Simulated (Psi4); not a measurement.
# GaHClO (SMILES [O][GaH][Cl]) at UHF/pcseg-2 (sweep point 10)

Aim: the energy change on altering one bond length of GaHClO at UHF/pcseg-2 (sweep point 10), from 2 runs. Input form: a Python script.

Program for the calculation: Psi4 1.11.

### 1 Starting point

The species is GaHClO (4 atoms), meant as a doublet with charge 0. SMILES: `[O][GaH][Cl]`. The coordinates come from a PBE0-D4/def2-TZVP relaxation.

Bond lengths: O1–Ga2 1.796 Å, Ga2–Cl3 2.128 Å, Ga2–H4 1.543 Å. Angles: O1–Ga2–Cl3 112.7°, O1–Ga2–H4 122.7°, Cl3–Ga2–H4 124.6°.

### 2 A single-point energy at UHF/pcseg-2 (sweep point 10)

File job.py:

```python
import psi4

psi4.set_memory('1600 MB')
psi4.set_num_threads(1)
psi4.set_output_file('run.log', False)

geom = psi4.geometry("""
0 2
O     -3.28774551    -0.22242076    -0.40099988
Ga     0.05839254     0.27268748    -0.11565124
Cl     1.98553524    -2.94287049     1.33943788
H      1.34869754     2.77884227    -0.86114819
units au
symmetry c1
""")

psi4.set_options(dict(reference='uhf', puream=True, scf_type='pk', maxiter=100))

e_tot, wfn = psi4.energy('scf/pcseg-2', return_wfn=True)
print(f'total energy {e_tot:.8f} hartree = {e_tot * 27.211386:.5f} eV')
```

Command:

```bash
$ python job.py
```

run.log (excerpt; [...] marks lines left out):

```text
[...]
  Running in c1 symmetry.
[...]
  Nuclear repulsion =  240.936455086215517
[...]
  Multiplicity = 2
[...]
  Nalpha       = 29
  Nbeta        = 28
[...]
    Number of basis functions: 121
[...]
   @UHF iter   1: -2456.80562617549640   -3.32360e+00   1.68284e-02 ADIIS/DIIS
[...]
   @UHF iter  18: -2458.27730455544406   -4.61455e-08   4.25201e-07 DIIS
[...]
   @S^2 Observed:                7.594896977E-01
[...]
    Orbital Energies [Eh]
    ---------------------
    Alpha Occupied:
       1A   -378.729026     2A   -104.784922     3A    -48.115910
       4A    -42.445930     5A    -42.442957     6A    -42.442001
       7A    -20.608724     8A    -10.547463     9A     -8.016004
      10A     -8.014811    11A     -8.014740    12A     -6.427724
      13A     -4.526674    14A     -4.522147    15A     -4.519966
      16A     -1.353454    17A     -1.247992    18A     -1.242681
      19A     -1.239188    20A     -1.238756    21A     -1.219737
      22A     -1.078582    23A     -0.645493    24A     -0.637132
      25A     -0.546691    26A     -0.542058    27A     -0.498461
      28A     -0.475311    29A     -0.464098
    Alpha Virtual:
[...]
  @UHF Final Energy: -2458.27730455544406
   => Energetics <=
    Nuclear Repulsion Energy =            240.9364550862155170
    One-Electron Energy =               -3906.2091941474627674
    Two-Electron Energy =                1206.9954345058031322
    Total Energy =                      -2458.2773045554440614
  UHF NO Occupations:
  HONO-2 :   27  A 1.9984883
  HONO-1 :   28  A 1.9979118
[...]
 Multipole Moments:
 ------------------------------------------------------------------------------------
     Multipole            Electronic (a.u.)      Nuclear  (a.u.)        Total (a.u.)
 ------------------------------------------------------------------------------------
 L = 1.  Multiply by 2.5417464519 to convert [e a0] to [Debye]
 Dipole X            :          0.3412701            0.1307370            0.4720071
 Dipole Y            :          1.3041492           -0.5616012            0.7425480
 Dipole Z            :         -0.4316518            0.2243643           -0.2072875
 Magnitude           :                                                    0.9039559
[...]
```

On the terminal:

```text
total energy -2458.27730456 hartree = -66893.13263 eV
```

Run time: 18 s. Hardware: 1 thread of Intel Xeon at 2.50GHz (Skylake/Cascade Lake), shared host; peak memory 0.65 GiB.

### 3 The distorted shape

File run.py:

```python
import psi4

psi4.set_memory(1600000000)
psi4.set_num_threads(1)
psi4.core.set_output_file('psi4.out', False)

molecule = psi4.geometry("""
0 2
O     -4.32000085    -2.22736916     0.19540524
Ga    -0.97386280    -1.73226092     0.48075389
Cl     0.95327990    -4.94781889     1.93584300
H      1.34869754     2.77884227    -0.86114819
units au
symmetry c1
""")

psi4.set_options({
    'reference': 'uhf',
    'puream': True,
    'scf_type': 'pk',
    'maxiter': 100,
})

E, wfn = psi4.energy("scf/pcseg-2", return_wfn=True)
print('E =', round(E, 9))
```

Command:

```bash
$ python run.py
```

psi4.out (excerpt; [...] marks lines left out):

```text
[...]
  Running in c1 symmetry.
[...]
  Nuclear repulsion =  235.123393513066361
[...]
  Multiplicity = 2
[...]
  Nalpha       = 29
  Nbeta        = 28
[...]
    Number of basis functions: 121
[...]
   @UHF iter   1: -2456.72207519122821   -3.57625e+00   1.61743e-02 DIIS/ADIIS
[...]
   @UHF iter  17: -2458.18400845343604   -2.69230e-07   9.92211e-07 DIIS
[...]
   @S^2 Observed:                1.530774713E+00
[...]
    Orbital Energies [Eh]
    ---------------------
    Alpha Occupied:
       1A   -378.738240     2A   -104.788707     3A    -48.123754
       4A    -42.453986     5A    -42.451469     6A    -42.450521
       7A    -20.606947     8A    -10.551123     9A     -8.019041
      10A     -8.018788    11A     -8.017193    12A     -6.432846
      13A     -4.532528    14A     -4.529625    15A     -4.525748
      16A     -1.347341    17A     -1.254236    18A     -1.248524
      19A     -1.246602    20A     -1.243505    21A     -1.224309
      22A     -1.076606    23A     -0.637139    24A     -0.604396
      25A     -0.544538    26A     -0.518434    27A     -0.506978
      28A     -0.477688    29A     -0.473251
    Alpha Virtual:
[...]
  @UHF Final Energy: -2458.18400845343604
   => Energetics <=
    Nuclear Repulsion Energy =            235.1233935130663610
    One-Electron Energy =               -3894.2652563694814489
    Two-Electron Energy =                1200.9578544029793647
    Total Energy =                      -2458.1840084534360358
  UHF NO Occupations:
  HONO-2 :   27  A 1.9977970
  HONO-1 :   28  A 1.4796890
[...]
 Multipole Moments:
 ------------------------------------------------------------------------------------
     Multipole            Electronic (a.u.)      Nuclear  (a.u.)        Total (a.u.)
 ------------------------------------------------------------------------------------
 L = 1.  Multiply by 2.5417464519 to convert [e a0] to [Debye]
 Dipole X            :         -0.1319828            0.6725014            0.5405185
 Dipole Y            :          0.1971993            0.4906671            0.6878664
 Dipole Z            :         -0.0892388           -0.0886504           -0.1778891
 Magnitude           :                                                    0.8927290
[...]
```

The script printed:

```text
E = -2458.184008453
```

It took 18 s on 1 thread of Intel Xeon at 2.50GHz (Skylake/Cascade Lake), shared host; peak memory 0.65 GiB.

### 4 Summary of results

Level: UHF/pcseg-2 (sweep point 10).

| quantity | value |
| --- | --- |
| first shape: total energy | -2458.27730 Eh |
| first shape: dipole moment | 2.30 D |
| first shape: HOMO energy (highest over α and β) | -12.49 eV |
| first shape: LUMO energy (lowest over α and β) | 1.11 eV |
| first shape: ⟨S²⟩ | 0.759 |
| distorted shape: total energy | -2458.18401 Eh |
| distorted shape: dipole moment | 2.27 D |
| distorted shape: HOMO energy (highest over α and β) | -10.19 eV |
| distorted shape: LUMO energy (lowest over α and β) | 0.06 eV |
| distorted shape: ⟨S²⟩ | 1.531 |
| energy change with the Ga2–H4 bond stretched from 1.543 to 2.777 Å | 2.539 eV |

In words: With the Ga2–H4 bond stretched from 1.543 to 2.777 Å the energy rises by 2.54 eV (59 kcal/mol). The first shape isn't relaxed at this level, so the change isn't measured from a minimum. ⟨S²⟩ (distorted shape) is 1.53 where a pure doublet has 0.75: the reference is spin-contaminated.
